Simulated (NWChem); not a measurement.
# C3H5N2 cation; SMILES [nH]1c[nH+]cc1

All runs: NWChem. The geometry was optimised at PBE0/def2-SVP. Level: PBE/def2-SVP with COSMO at NWChem's default radii, gas-phase geometry; rows give the dielectric constant. Reactions with the solvent are ignored.

For dielectric constant 25.0:

| Item | Value |
|---|---|
| electrostatic solvation energy (kcal/mol) | -59.8 |

How do the values read with dielectric constant 11.7 instead?


- electrostatic solvation energy (kcal/mol): -56.9
